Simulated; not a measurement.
**CO on a two-dimensional sheet of InSb of the honeycomb type: a line through a two-coordinate scan**

Aim: follow the energy of CO on a two-dimensional sheet of InSb of the honeycomb type (2 atoms of substrate and one adsorbate in a 1 × 1 cell) along one coordinate, height of C3 above the plane of In1, with the other held at tilt of the C3-O4 axis from the surface normal = 0°.

Computed with an electronic-structure code (DFT PBE+D3(BJ), scalar-relativistic, plane waves, PAW, unless a step's input says otherwise).

15 further runs of the same task are left out: 15 set aside as unsound or not needed. Runs told in other sessions of the task aren't counted.

## 1. The starting structure

Symmetry: Cm, No. 8, monoclinic system. The conventional cell has a = 8.046 Å, b = 4.645 Å, c = 18.775 Å, α = 90.00°, β = 90.00°, γ = 90.00°. Around In (site symmetry m) lie 1 C at 1.95 Å. Around Sb (site symmetry m) lie 1 C at 2.57 Å and 3 In at 2.79 Å. C (site symmetry m) has 1 O at 1.16 Å and 1 In at 1.95 Å in its first shell of neighbours. Around O (site symmetry m) lie 1 C at 1.16 Å.

Coordinates:

```
In Sb C O
1.0
     4.64532    0.00000    0.00000
    -2.32266    4.02297    0.00000
     0.00000    0.00000   18.77456
In Sb C O
1 1 1 1
Direct
  0.33333 0.66667 0.25431
  0.66667 0.33333 0.21305
  0.00000 0.50000 0.32994
  0.00000 0.50000 0.39173
```

This is the geometry of the first run shown, built on a cell relaxed beforehand with the same method.

## 2. What is varied

Atoms count from 1 in the order of the input.

CO stands on one site of a rigid substrate while its tilt and height are varied at a fixed bond length.

The axes are (1) tilt of the C3-O4 axis from the surface normal: 7 values from 0 to 90 °; (2) height of C3 above the plane of In1: 6 values from 1.42 to 2.97 Å.

Nothing else is relaxed. Points are written as (first, second).

## 3. Point (0°, 1.42 Å)

The cell repeats along c, and a dipole correction in the vacuum removes the field between the copies.

input.yaml reads:

```yaml
crystal:
  lattice:
    - [4.6453220799, 0.0, 0.0]
    - [-2.32266104, 4.0229669299, 0.0]
    - [0.0, 0.0, 18.77455784]
  atoms:
    - { symbol: In, position: [0.3333333333, 0.6666666667, 0.2543100019] }
    - { symbol: Sb, position: [0.6666666667, 0.3333333333, 0.2130542852] }
    - { symbol: C, position: [0.0, 0.5, 0.3299442731] }
    - { symbol: O, position: [0.0, 0.5, 0.3917300158] }
basis:
  ecutwfc: 420
kpoints:
  mp_grid: { grid: [6, 6, 1] }
hamiltonian:
  xc: pbe
  pseudopotentials: { kind: paw, paw: { folder: soft_1 } }
  dispersion: d3bj
scf:
  occupations: { method: gaussian, width: 0.05 }
output:
  forces: true
  eigenvalues: true
efield:
  axis: 3
  dipole_correction: true
  ramp_width: 0.04
```

Command:

```bash
> dft run input.yaml --threads 1 --pin off --max-ram 3072MiB --backend cpu --events-out ev --progress --plain --runs-dir out
```

Log (excerpt; [...] marks lines left out):

```text
Warning: RAYON_NUM_THREADS=1 ignored (pool sized by the plan → 1); use --threads N
[...]
Pseudopotentials: kind: paw
Pseudopotential: In, paw, valence charge 13, recommended cutoff 420 eV (normal), <dir>
Pseudopotential: Sb, paw, valence charge 15, recommended cutoff 420 eV (normal), <dir>
Pseudopotential: C, paw, valence charge 4, recommended cutoff 420 eV (normal), <dir>
Pseudopotential: O, paw, valence charge 6, recommended cutoff 420 eV (normal), <dir>
Functional definition: PBE
[...]
Crystal: 4 atoms, lattice volume = 350.859 Å³
Basis set: ecut = 420 eV, 6849 PW (Γ), exchange–correlation on 64×64×256 points (8 copies of the dense FFT grid, shifted against one another)
Bands: 23, of which v1, the nominal top of the filled ones, is band 19 counted from 1 (18 counted from 0)
Symmetry: 2 space group operations
Space group: Cm (ITA 8), of the structure as read, at distance tolerance 7.1e-5 Å
k-points: 13 of 36 (time reversal used)
[...]
SCF iter   1: F=—  HF=-12899.013035 eV  |F-HF|=—  |Δ(HF+E_count)|=         —  Δρ=4.00e-2  dr2=7.68e0  ethr=3.10e-3  p=0.000 e·Å  D=7.28e-7 V/Å  ΔV_dip=-0.00 eV  dr2_dipole=7.09e-1  V_vac-E_F(+/−)=5.74/5.74 eV  ⟨swp⟩=7.7  Hψ=1683  notcnv=0
[...]
SCF iter  10: F=-12897.541835 eV  HF=-12897.541835 eV  |F-HF|=3.02e-8  |Δ(HF+E_count)|=   1.32e-7  Δρ=2.07e-6  dr2=1.70e-8  ethr=2.63e-10  p=-0.074 e·Å  D=-3.82e-2 V/Å  ΔV_dip=0.72 eV  dr2_dipole=1.85e-10  V_vac-E_F(+/−)=5.05/4.34 eV  ⟨swp⟩=5.7  Hψ=1173  notcnv=0
[...]
SCF converged after 10 iterations
Free energy (F): -12897.541835 eV
[...]
E sigma→0 (E₀):  -12897.541835 eV
Entropy (-TS):   -0.000000 eV (-0.000 meV/atom)
Fermi energy:    -1.696626 eV
Dipole field:    D = -0.038171 V/Å  (p = -0.074013 e·Å, saw-weighted, corrected)
Work function:   Φ+ = 5.0527 eV   Φ− = 4.3361 eV
Levels:          The Fermi level and band energies are counted from a zero that moves with the ramp; work functions are not
[...]
--- Forces (eV/Å), atoms counted from 1 ---
  atom   1  In     3.09999577     1.78978339    -2.86719641
  atom   2  Sb    -1.26269015    -0.72901450    -0.58719244
  atom   3  C     -0.62940808    -0.36338892     1.87093307
  atom   4  O     -1.20792213    -0.69739417     1.58345876
[...]
--- Band table (eV; the first three rows and the last of 13) ---
  k-point 0: bands = ["-30.5181", "-30.5095", "-30.4786", "-30.4701", "-30.4648", "-25.6470", "-17.2060", "-16.7547", "-16.7418", "-16.6281", "-16.5528", "-12.9435", "-10.6274", "-8.7262", "-8.5622", "-7.9729", "-3.5386", "-2.5720", "-2.5475", "-1.0993", "-0.7720", "0.5205", "0.9460"]
[...]
```

Wall time 16 s (1 thread of Arm Neoverse V1, shared host); peak memory 0.49 GiB.

From the log: gap on the mesh 0.34 eV (a mesh can miss band crossings, so it may be none); dipole along +c -0.074 e·Å per cell.

## 4. Grid point (0°, 1.64 Å)

Changes to input.yaml since step 3:

```diff
@@ -8,4 +8,4 @@
     - { symbol: Sb, position: [0.6666666667, 0.3333333333, 0.2130542852] }
-    - { symbol: C, position: [0.0, 0.5, 0.3299442731] }
-    - { symbol: O, position: [0.0, 0.5, 0.3917300158] }
+    - { symbol: C, position: [0.0, 0.5, 0.3416622588] }
+    - { symbol: O, position: [0.0, 0.5, 0.4034480015] }
 basis:
```

Command:

```bash
> dft run input.yaml --threads 1 --pin off --max-ram 3072MiB --backend cpu --events-out ev --progress --plain --runs-dir out
```

Log (excerpt; [...] marks lines left out):

```text
Warning: RAYON_NUM_THREADS=1 ignored (pool sized by the plan → 1); use --threads N
[...]
Pseudopotentials: kind: paw
Pseudopotential: In, paw, valence charge 13, recommended cutoff 420 eV (normal), <dir>
Pseudopotential: Sb, paw, valence charge 15, recommended cutoff 420 eV (normal), <dir>
Pseudopotential: C, paw, valence charge 4, recommended cutoff 420 eV (normal), <dir>
Pseudopotential: O, paw, valence charge 6, recommended cutoff 420 eV (normal), <dir>
Functional definition: PBE
[...]
Crystal: 4 atoms, lattice volume = 350.859 Å³
Basis set: ecut = 420 eV, 6849 PW (Γ), exchange–correlation on 64×64×256 points (8 copies of the dense FFT grid, shifted against one another)
Bands: 23, of which v1, the nominal top of the filled ones, is band 19 counted from 1 (18 counted from 0)
Symmetry: 2 space group operations
Space group: Cm (ITA 8), of the structure as read, at distance tolerance 7.1e-5 Å
[...]
SCF iter   9: F=-12898.062813 eV  HF=-12898.062813 eV  |F-HF|=2.74e-7  |Δ(HF+E_count)|=   3.04e-6  Δρ=5.75e-6  dr2=8.29e-8  ethr=2.63e-10  p=-0.026 e·Å  D=-1.32e-2 V/Å  ΔV_dip=0.25 eV  dr2_dipole=1.22e-10  V_vac-E_F(+/−)=4.76/4.51 eV  ⟨swp⟩=5.9  Hψ=1781  notcnv=0
[...]
SCF converged after 9 iterations
Free energy (F): -12898.062813 eV
[...]
E sigma→0 (E₀):  -12898.062812 eV
Entropy (-TS):   -0.000003 eV (-0.001 meV/atom)
Fermi energy:    -1.611129 eV
Dipole field:    D = -0.013212 V/Å  (p = -0.025617 e·Å, saw-weighted, corrected)
Work function:   Φ+ = 4.7555 eV   Φ− = 4.5074 eV
Levels:          The Fermi level and band energies are counted from a zero that moves with the ramp; work functions are not
[...]
--- Forces (eV/Å), atoms counted from 1 ---
  atom   1  In     1.30772058     0.75501283    -0.91581636
  atom   2  Sb    -1.24090349    -0.71643596    -0.67051975
  atom   3  C      0.99300709     0.57331291     1.21242141
  atom   4  O     -1.05974321    -0.61184303     0.37407296
[...]
--- Band table (eV; the first three rows and the last of 13) ---
[... band rows left out ...]
[...]
```

Wall time 14 s (1 thread of Arm Neoverse V1, shared host); peak memory 0.48 GiB.

This gives gap on the mesh 0.27 eV (a mesh can miss band crossings, so it may be none); dipole along +c -0.026 e·Å per cell.

## 5. Grid point (0°, 2.12 Å)

Changes to input.yaml since step 4:

```diff
@@ -8,4 +8,4 @@
     - { symbol: Sb, position: [0.6666666667, 0.3333333333, 0.2130542852] }
-    - { symbol: C, position: [0.0, 0.5, 0.3416622588] }
-    - { symbol: O, position: [0.0, 0.5, 0.4034480015] }
+    - { symbol: C, position: [0.0, 0.5, 0.367228773] }
+    - { symbol: O, position: [0.0, 0.5, 0.4290145157] }
 basis:
```

Command:

```bash
> dft run input.yaml --threads 1 --pin off --max-ram 3072MiB --backend cpu --events-out ev --progress --plain --runs-dir out
```

Log (excerpt; [...] marks lines left out):

```text
Warning: RAYON_NUM_THREADS=1 ignored (pool sized by the plan → 1); use --threads N
[...]
Pseudopotentials: kind: paw
Pseudopotential: In, paw, valence charge 13, recommended cutoff 420 eV (normal), <dir>
Pseudopotential: Sb, paw, valence charge 15, recommended cutoff 420 eV (normal), <dir>
Pseudopotential: C, paw, valence charge 4, recommended cutoff 420 eV (normal), <dir>
Pseudopotential: O, paw, valence charge 6, recommended cutoff 420 eV (normal), <dir>
Functional definition: PBE
[...]
Crystal: 4 atoms, lattice volume = 350.859 Å³
Basis set: ecut = 420 eV, 6849 PW (Γ), exchange–correlation on 64×64×256 points (8 copies of the dense FFT grid, shifted against one another)
Bands: 23, of which v1, the nominal top of the filled ones, is band 19 counted from 1 (18 counted from 0)
Symmetry: 2 space group operations
Space group: Cm (ITA 8), of the structure as read, at distance tolerance 7.1e-5 Å
[...]
SCF iter  10: F=-12898.560623 eV  HF=-12898.560623 eV  |F-HF|=1.32e-8  |Δ(HF+E_count)|=   1.45e-7  Δρ=2.39e-6  dr2=2.35e-8  ethr=2.63e-10  p=0.056 e·Å  D=2.91e-2 V/Å  ΔV_dip=-0.55 eV  dr2_dipole=9.58e-10  V_vac-E_F(+/−)=4.43/4.98 eV  ⟨swp⟩=7.9  Hψ=1508  notcnv=0
[...]
SCF converged after 10 iterations
Free energy (F): -12898.560623 eV
[...]
E sigma→0 (E₀):  -12898.560622 eV
Entropy (-TS):   -0.000001 eV (-0.000 meV/atom)
Fermi energy:    -1.677072 eV
Dipole field:    D = 0.029048 V/Å  (p = 0.056322 e·Å, saw-weighted, corrected)
Work function:   Φ+ = 4.4313 eV   Φ− = 4.9767 eV
Levels:          The Fermi level and band energies are counted from a zero that moves with the ramp; work functions are not
[...]
--- Forces (eV/Å), atoms counted from 1 ---
  atom   1  In     0.16506986     0.09530313    -0.04942458
  atom   2  Sb    -0.58640264    -0.33855972    -0.65601323
  atom   3  C      0.85529654     0.49380569     2.12414340
  atom   4  O     -0.43397421    -0.25055512    -1.41870853
[...]
--- Band table (eV; the first three rows and the last of 13) ---
[... band rows left out ...]
[...]
```

It took 14 s on 1 thread of Arm Neoverse V1, shared host; peak memory 0.48 GiB.

This gives gap on the mesh 0.28 eV (a mesh can miss band crossings, so it may be none); dipole along +c 0.056 e·Å per cell.

## 6. Grid point (0°, 2.47 Å)

Changes to input.yaml since step 5:

```diff
@@ -8,4 +8,4 @@
     - { symbol: Sb, position: [0.6666666667, 0.3333333333, 0.2130542852] }
-    - { symbol: C, position: [0.0, 0.5, 0.367228773] }
-    - { symbol: O, position: [0.0, 0.5, 0.4290145157] }
+    - { symbol: C, position: [0.0, 0.5, 0.385871023] }
+    - { symbol: O, position: [0.0, 0.5, 0.4476567657] }
 basis:
```

Command:

```bash
> dft run input.yaml --threads 1 --pin off --max-ram 3072MiB --backend cpu --events-out ev --progress --plain --runs-dir out
```

Log (excerpt; [...] marks lines left out):

```text
Warning: RAYON_NUM_THREADS=1 ignored (pool sized by the plan → 1); use --threads N
[...]
Pseudopotentials: kind: paw
Pseudopotential: In, paw, valence charge 13, recommended cutoff 420 eV (normal), <dir>
Pseudopotential: Sb, paw, valence charge 15, recommended cutoff 420 eV (normal), <dir>
Pseudopotential: C, paw, valence charge 4, recommended cutoff 420 eV (normal), <dir>
Pseudopotential: O, paw, valence charge 6, recommended cutoff 420 eV (normal), <dir>
Functional definition: PBE
[...]
Crystal: 4 atoms, lattice volume = 350.859 Å³
Basis set: ecut = 420 eV, 6849 PW (Γ), exchange–correlation on 64×64×256 points (8 copies of the dense FFT grid, shifted against one another)
Bands: 23, of which v1, the nominal top of the filled ones, is band 19 counted from 1 (18 counted from 0)
Symmetry: 2 space group operations
Space group: Cm (ITA 8), of the structure as read, at distance tolerance 7.1e-5 Å
[...]
SCF iter  10: F=-12898.765887 eV  HF=-12898.765887 eV  |F-HF|=2.24e-8  |Δ(HF+E_count)|=   2.61e-7  Δρ=2.11e-6  dr2=1.77e-8  ethr=2.63e-10  p=0.083 e·Å  D=4.26e-2 V/Å  ΔV_dip=-0.80 eV  dr2_dipole=4.85e-11  V_vac-E_F(+/−)=4.11/4.91 eV  ⟨swp⟩=7.7  Hψ=1510  notcnv=0
[...]
SCF converged after 10 iterations
Free energy (F): -12898.765887 eV
[...]
E sigma→0 (E₀):  -12898.765887 eV
Fermi energy:    -1.489394 eV
Dipole field:    D = 0.042584 V/Å  (p = 0.082570 e·Å, saw-weighted, corrected)
Work function:   Φ+ = 4.1102 eV   Φ− = 4.9097 eV
Levels:          The Fermi level and band energies are counted from a zero that moves with the ramp; work functions are not
[...]
--- Forces (eV/Å), atoms counted from 1 ---
  atom   1  In     0.08920040     0.05149987    -0.07982692
  atom   2  Sb    -0.32220082    -0.18602273    -0.37208232
  atom   3  C      0.43554956     0.25146466     2.45173825
  atom   4  O     -0.20255268    -0.11694384    -1.99983003
[...]
--- Band table (eV; the first three rows and the last of 13) ---
[... band rows left out ...]
[...]
```

It took 14 s on 1 thread of Arm Neoverse V1, shared host; peak memory 0.48 GiB.

From the log: gap on the mesh 0.56 eV (a mesh can miss band crossings, so it may be none); dipole along +c 0.083 e·Å per cell.

## 7. The run at (0°, 2.97 Å)

Changes to input.yaml since step 6:

```diff
@@ -8,4 +8,4 @@
     - { symbol: Sb, position: [0.6666666667, 0.3333333333, 0.2130542852] }
-    - { symbol: C, position: [0.0, 0.5, 0.385871023] }
-    - { symbol: O, position: [0.0, 0.5, 0.4476567657] }
+    - { symbol: C, position: [0.0, 0.5, 0.4125028086] }
+    - { symbol: O, position: [0.0, 0.5, 0.4742885513] }
 basis:
```

Command:

```bash
> dft run input.yaml --threads 1 --pin off --max-ram 3072MiB --backend cpu --events-out ev --progress --plain --runs-dir out
```

Log (excerpt; [...] marks lines left out):

```text
Warning: RAYON_NUM_THREADS=1 ignored (pool sized by the plan → 1); use --threads N
[...]
Pseudopotentials: kind: paw
Pseudopotential: In, paw, valence charge 13, recommended cutoff 420 eV (normal), <dir>
Pseudopotential: Sb, paw, valence charge 15, recommended cutoff 420 eV (normal), <dir>
Pseudopotential: C, paw, valence charge 4, recommended cutoff 420 eV (normal), <dir>
Pseudopotential: O, paw, valence charge 6, recommended cutoff 420 eV (normal), <dir>
Functional definition: PBE
[...]
Crystal: 4 atoms, lattice volume = 350.859 Å³
Basis set: ecut = 420 eV, 6849 PW (Γ), exchange–correlation on 64×64×256 points (8 copies of the dense FFT grid, shifted against one another)
Bands: 23, of which v1, the nominal top of the filled ones, is band 19 counted from 1 (18 counted from 0)
Symmetry: 2 space group operations
Space group: Cm (ITA 8), of the structure as read, at distance tolerance 7.1e-5 Å
[...]
SCF iter  10: F=-12898.900138 eV  HF=-12898.900138 eV  |F-HF|=7.25e-9  |Δ(HF+E_count)|=   1.08e-7  Δρ=1.15e-6  dr2=4.96e-9  ethr=2.63e-10  p=0.095 e·Å  D=4.89e-2 V/Å  ΔV_dip=-0.92 eV  dr2_dipole=5.21e-11  V_vac-E_F(+/−)=3.88/4.80 eV  ⟨swp⟩=7.3  Hψ=1384  notcnv=0
[...]
SCF converged after 10 iterations
Free energy (F): -12898.900138 eV
[...]
E sigma→0 (E₀):  -12898.900138 eV
Fermi energy:    -1.331213 eV
Dipole field:    D = 0.048858 V/Å  (p = 0.094733 e·Å, saw-weighted, corrected)
Work function:   Φ+ = 3.8827 eV   Φ− = 4.8000 eV
Levels:          The Fermi level and band energies are counted from a zero that moves with the ramp; work functions are not
[...]
--- Forces (eV/Å), atoms counted from 1 ---
  atom   1  In     0.02453430     0.01416488    -0.01408388
  atom   2  Sb    -0.12072439    -0.06970026    -0.12334653
  atom   3  C      0.17020061     0.09826537     2.50084503
  atom   4  O     -0.07401080    -0.04273015    -2.36339759
[...]
--- Band table (eV; the first three rows and the last of 13) ---
[... band rows left out ...]
[...]
```

It took 14 s on 1 thread of Arm Neoverse V1, shared host; peak memory 0.48 GiB.

From the log: gap on the mesh 0.71 eV; ionisation potential 4.24 eV (top face), 5.16 eV (bottom face); electron affinity 3.53 eV (top face), 4.44 eV (bottom face); dipole along +c 0.095 e·Å per cell.

## 8. Results

| height of C3 above the plane of In1 (Å) | step | energy (eV) | slope (eV per Å) | band gap on the k-mesh (eV) | dipole moment (e·Å) |
| --- | --- | --- | --- | --- | --- |
| 1.42 | 3 | 1.36 | −3.45 | 0.34 | −0.074 |
| 1.64 | 4 | 0.84 | −1.59 | 0.27 | −0.026 |
| 1.86 | – | 0.56 | −1.02 | 0.16 | 0.023 |
| 2.12 | 5 | 0.34 | −0.71 | 0.28 | 0.056 |
| 2.47 | 6 | 0.13 | −0.45 | 0.56 | 0.083 |
| 2.97 | 7 | 0.00 | −0.14 | 0.71 | 0.095 |

Energies count from the lowest point of the line. Rows without a step come from runs not printed here or follow by symmetry. Slopes come from the forces (and the stress, where the cell changes), not from differences of energies.

In words: The energy is lowest at the end of the line, 2.97 Å, so the minimum along this coordinate may lie outside the range. The highest point computed, at 1.42 Å, lies 1.36 eV above the lowest. This is one cut through a surface in two coordinates; the map's lowest point lies off it. The gap on the mesh closes on part of the grid. Spin-orbit coupling is left out, which matters for the bands of Sb.

The gaps are Kohn-Sham values of a semilocal functional, not quasiparticle or optical gaps. Such gaps usually fall short of the measured ones; spin-orbit coupling, left out here, narrows gaps with Sb, so the two errors partly cancel.
